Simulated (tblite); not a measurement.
**GFN1-xTB run of CH4O2Sn (SMILES C[O][Sn][OH])**

Wanted: the polarisability of CH4O2Sn. Input form: a Python script.

The calculation is run with tblite 0.8.0.

19 further runs of the same task are left out: 19 set aside as unsound or not needed.

### 1 Starting point

CH4O2Sn has 8 atoms, charge 0, and is taken as a singlet. SMILES: `C[O][Sn][OH]`. The shape comes from GFN2-xTB, which is rough for such elements, and wasn't checked as a minimum. This is one conformer, not always the lowest.

Bond lengths: C1–O2 1.402 Å, O2–Sn3 2.037 Å, Sn3–O4 2.037 Å, C1–H5 1.094 Å, C1–H6 1.093 Å, C1–H7 1.093 Å, O4–H8 0.956 Å. Angles: C1–O2–Sn3 144.6°, O2–Sn3–O4 102.5°, O2–C1–H5 111.9°, O2–C1–H6 109.1°, O2–C1–H7 109.7°, Sn3–O4–H8 127.4°, H5–C1–H6 108.7°, H5–C1–H7 108.7°, H6–C1–H7 108.7°.

### 2 The response to a field at GFN1-xTB

molecule.xyz

```xyz
8

C     -0.251810     1.252160    -0.034360
O      0.839850     0.512690     0.443410
Sn     1.588390    -1.364010     0.700290
O      0.129250    -2.535130    -0.105610
H     -1.106450     0.611320    -0.272760
H     -0.556630     1.973290     0.728530
H      0.038750     1.798020    -0.935930
H     -0.681350    -2.248350    -0.523570
```

xtb_job.py

```python
import json
import numpy as np
from tblite.interface import Calculator
from tblite.library import ffi
from tblite.interface import symbols_to_numbers

symbols = list(map(str, np.loadtxt("molecule.xyz", skiprows=2, usecols=0, dtype=str, ndmin=1)))
numbers = np.array(symbols_to_numbers(symbols))
positions = np.loadtxt("molecule.xyz", skiprows=2, usecols=(1, 2, 3), ndmin=2) / 0.52917721

def dipole(field):
    calc = Calculator("GFN1-xTB", numbers, positions, charge=0, uhf=0)
    calc.set("verbosity", 0)
    calc.set("accuracy", 0.01)
    calc.add("electric-field", ffi.new("double[3]", list(field)))
    return calc.singlepoint()

F = 0.001  # field step, atomic units
sp = dipole([0.0, 0.0, 0.0])
alpha = np.array([(dipole(F * v).get('dipole') - dipole(-F * v).get('dipole')) / (2 * F) for v in np.eye(3)])
print(f"E = {sp.get('energy'):.8f} Eh")
print("polarizability tensor (bohr^3)")
for row in alpha:
    print("".join(f"{v:12.4f}" for v in row))
w = np.linalg.eigvalsh((alpha + alpha.T) / 2)
print("principal values", np.round(w, 3), " isotropic %.3f" % w.mean())
out = {k: np.asarray(sp.get(k)).tolist() for k in ("energy", "gradient", "charges", "dipole", "orbital-energies", "orbital-occupations")}
out.update(symbols=symbols, positions=(positions * 0.529177210903).tolist(), alpha=alpha.tolist())
json.dump(out, open("results.json", "w"))
```

Run with:

```bash
$ python xtb_job.py
```

Standard output:

```text
E = -16.22308710 Eh
polarizability tensor (bohr^3)
     34.8244     -4.3683      3.9525
     -4.3687     36.8302     -1.4869
      3.9525     -1.4867     28.5397
principal values [26.594 32.228 41.372]  isotropic 33.398
```

Wall time 0.58 s (1 thread of Intel Xeon at 2.50GHz (Skylake/Cascade Lake), shared host).

### 3 Summary of results

Level: GFN1-xTB.

```
                  quantity         value
              total energy  -16.22309 Eh
             dipole moment        2.25 D
               HOMO energy     -11.84 eV
               LUMO energy      -6.95 eV
             HOMO–LUMO gap       4.90 eV
  largest force on an atom    0.919 eV/Å
mean static polarisability    33.4 bohr³
```

**Reading.** Mulliken charges run from -0.66 on O4 to +0.68 on Sn3. The largest force is 0.92 eV/Å: the shape isn't a stationary point for this species at this level.
